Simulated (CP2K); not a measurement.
# C3H7NSi (SMILES N[SiH]1C=CC1): IPEA1-xTB

What is the vertical ionisation energy of C3H7NSi at IPEA1-xTB? 

The calculation is run with CP2K 2026.2.

2 further runs of the same task are left out: 1 that didn't finish, 1 set aside as unsound or not needed.

**1. Starting point**

C3H7NSi: 12 atoms, total charge 0, spin state singlet. SMILES: `N[SiH]1C=CC1`. The shape comes from a force field and isn't a relaxed structure. This is one conformer, not always the lowest.

Bond lengths: N1–Si2 1.685 Å, Si2–C3 1.863 Å, C3–C4 1.422 Å, Si2–C5 1.886 Å, C4–C5 1.535 Å, N1–H6 1.093 Å, N1–H7 1.024 Å, Si2–H8 1.431 Å, C3–H9 1.054 Å, C4–H10 1.041 Å, C5–H11 1.100 Å, C5–H12 1.075 Å. Some angles: N1–Si2–C3 110.6°, N1–Si2–C5 115.4°, C3–Si2–C5 74.4°, Si2–C3–C4 94.9°, C3–C4–C5 100.0°, Si2–C5–C4 90.3°, N1–Si2–H8 115.0°, C3–Si2–H8 113.9°, C5–Si2–H8 120.5°, Si2–N1–H6 106.6°.

**2. A single-point energy at IPEA1-xTB**

mol.inp reads:

```
&GLOBAL
   PROJECT mol
   RUN_TYPE ENERGY
   PRINT_LEVEL MEDIUM
&END

&FORCE_EVAL
   METHOD Quickstep
   &DFT
      CHARGE 0
      MULTIPLICITY 1
      &QS
         METHOD XTB
         EPS_DEFAULT 1.0E-10
         &XTB
            GFN_TYPE TBLITE
            &TBLITE
               METHOD IPEA1
            &END
            CHECK_ATOMIC_CHARGES F
         &END
      &END
      &POISSON
         PERIODIC NONE
         POISSON_SOLVER ANALYTIC
      &END
      &SCF
         SCF_GUESS ATOMIC
         EPS_SCF 1.0E-06
         MAX_SCF 150
         ADDED_MOS 2
         &DIAGONALIZATION
            ALGORITHM STANDARD
         &END
         &MIXING
            METHOD DIRECT_P_MIXING
            ALPHA 0.4
         &END
      &END
      &PRINT
         &MOMENTS
            PERIODIC F
            REFERENCE COM
            MAX_MOMENT 1
         &END
         &MO ON
            ENERGIES T
            OCCUPATION_NUMBERS T
            NDIGITS 6
            &EACH
               QS_SCF 0
            &END
            ADD_LAST NUMERIC
         &END
         &HIRSHFELD OFF
         &END
      &END
   &END
   &SUBSYS
      &CELL
         ABC [angstrom] 15.5 16.1 16.2
         PERIODIC NONE
      &END
      &COORD
         UNIT bohr
         N      0.0168186     2.0172826     3.2514628
         Si    -1.1808899    -0.1942638     1.2984308
         C     -1.0376486     0.8981868    -2.0452506
         C      0.9643272    -0.7551346    -2.7414257
         C      1.2207631    -2.2909150    -0.2932855
         H     -1.3755316     3.5409688     3.3434924
         H      1.5295443     2.9024304     2.4299988
         H     -3.5931253    -1.1757876     2.0276761
         H     -1.9471738     2.4078890    -2.9723502
         H      1.7457290    -1.0359479    -4.5255161
         H      3.0949934    -2.1627915     0.5975314
         H      0.7077024    -4.2564191    -0.3065136
      &END
      &TOPOLOGY
         &CENTER_COORDINATES
         &END
      &END
   &END
&END
```

Launch:

```console
OMP_NUM_THREADS=1 cp2k.psmp mol.inp > mol.out
```

Output:

```text
CP2K| version string:                                       CP2K version 2026.2
[...]
 GLOBAL| Method name                                                        CP2K
[...]
 GLOBAL| Run type                                                         ENERGY
[...]
                             - Atoms:                                         12
[...]
                             - Spherical basis functions:                     43
[...]
 Number of electrons:                                                         28
[...]
  *** SCF run converged in    17 steps ***
[...]
  Fermi energy:                                                -0.26051494897628
[...]
 TB_DIPOLE| Moment [Debye]          0.21730415       1.05460062      -0.00726845
 TB_DIPOLE| Derivative [a.u.]       0.00000000       0.00000000       0.00000000
[...]
 ENERGY| Total FORCE_EVAL ( QS ) energy [hartree]            -16.810645332113065
[...]
```

Wall time 0.24 s (1 thread of Arm Neoverse V2, shared host).

**3. The doublet cation at the same level**

qs.inp reads:

```
&GLOBAL
  PROJECT_NAME qs
  RUN_TYPE ENERGY
  PRINT_LEVEL MEDIUM
&END GLOBAL
&FORCE_EVAL
  METHOD Quickstep
  &DFT
    CHARGE 1
    MULTIPLICITY 2
    UKS T
    ! Quickstep
    &QS
      METHOD XTB
      EPS_DEFAULT 1.0E-10
      &XTB
        GFN_TYPE TBLITE
        &TBLITE
          METHOD IPEA1
        &END TBLITE
        CHECK_ATOMIC_CHARGES F
      &END XTB
    &END QS
    &POISSON
      PERIODIC NONE
      POISSON_SOLVER ANALYTIC
    &END POISSON
    &SCF
      SCF_GUESS ATOMIC
      EPS_SCF 1.0E-06
      MAX_SCF 150
      ADDED_MOS 2
      &DIAGONALIZATION
        ALGORITHM STANDARD
      &END DIAGONALIZATION
      &MIXING
        METHOD DIRECT_P_MIXING
        ALPHA 0.4
      &END MIXING
    &END SCF
    &PRINT
      &MOMENTS
        PERIODIC F
        REFERENCE COM
        MAX_MOMENT 1
      &END MOMENTS
      &MO ON
        ENERGIES T
        OCCUPATION_NUMBERS T
        NDIGITS 6
        &EACH
          QS_SCF 0
        &END EACH
        ADD_LAST NUMERIC
      &END MO
      &HIRSHFELD OFF
      &END HIRSHFELD
    &END PRINT
  &END DFT
  &SUBSYS
    ! box in angstrom
    &CELL
      ABC 15.5 16.1 16.2
      PERIODIC NONE
    &END CELL
    &COORD
      UNIT bohr
      N      0.0168186     2.0172826     3.2514628
      Si    -1.1808899    -0.1942638     1.2984308
      C     -1.0376486     0.8981868    -2.0452506
      C      0.9643272    -0.7551346    -2.7414257
      C      1.2207631    -2.2909150    -0.2932855
      H     -1.3755316     3.5409688     3.3434924
      H      1.5295443     2.9024304     2.4299988
      H     -3.5931253    -1.1757876     2.0276761
      H     -1.9471738     2.4078890    -2.9723502
      H      1.7457290    -1.0359479    -4.5255161
      H      3.0949934    -2.1627915     0.5975314
      H      0.7077024    -4.2564191    -0.3065136
    &END COORD
    &TOPOLOGY
      &CENTER_COORDINATES
      &END CENTER_COORDINATES
    &END TOPOLOGY
  &END SUBSYS
&END FORCE_EVAL
```

Launch:

```console
OMP_NUM_THREADS=1 cp2k.psmp -i qs.inp > qs.out 2>&1
```

Output:

```text
CP2K| version string:                                       CP2K version 2026.2
[...]
 GLOBAL| Method name                                                        CP2K
[...]
 GLOBAL| Run type                                                         ENERGY
[...]
                             - Atoms:                                         12
[...]
                             - Spherical basis functions:                     43
[...]
 Number of electrons:                                                         14
[...]
  *** SCF run converged in    23 steps ***
[...]
  Fermi energy:                                                -0.57290164013245
[...]
 TB_DIPOLE| Moment [Debye]          0.17963406       1.03913283      -0.79866356
 TB_DIPOLE| Derivative [a.u.]       0.00000000       0.00000000       0.00000000
[...]
 ENERGY| Total FORCE_EVAL ( QS ) energy [hartree]            -16.329350448083378
[...]
```

Wall time 0.28 s (1 thread of Arm Neoverse V2, shared host).

**4. What came out**

Level: IPEA1-xTB.

```
                                                  quantity         value
                             singlet C3H7NSi: total energy  -16.81065 Eh
singlet C3H7NSi: dipole moment (from atomic charges alone)        1.08 D
                              singlet C3H7NSi: HOMO energy     -10.73 eV
                              singlet C3H7NSi: LUMO energy      -6.19 eV
                            singlet C3H7NSi: HOMO–LUMO gap       4.54 eV
                              doublet cation: total energy  -16.32935 Eh
        doublet cation: HOMO energy (highest over α and β)     -15.73 eV
         doublet cation: LUMO energy (lowest over α and β)     -15.46 eV
        vertical ionisation energy (to the doublet cation)     13.097 eV
```

**Reading.** Removing an electron at fixed nuclei costs 13.10 eV (1264 kJ/mol). xTB total energies overstate such differences by several eV unless an empirical shift is taken off; none is applied here. The dipole (singlet C3H7NSi) comes from point charges on the atoms alone, without atomic dipoles, so it is partial.
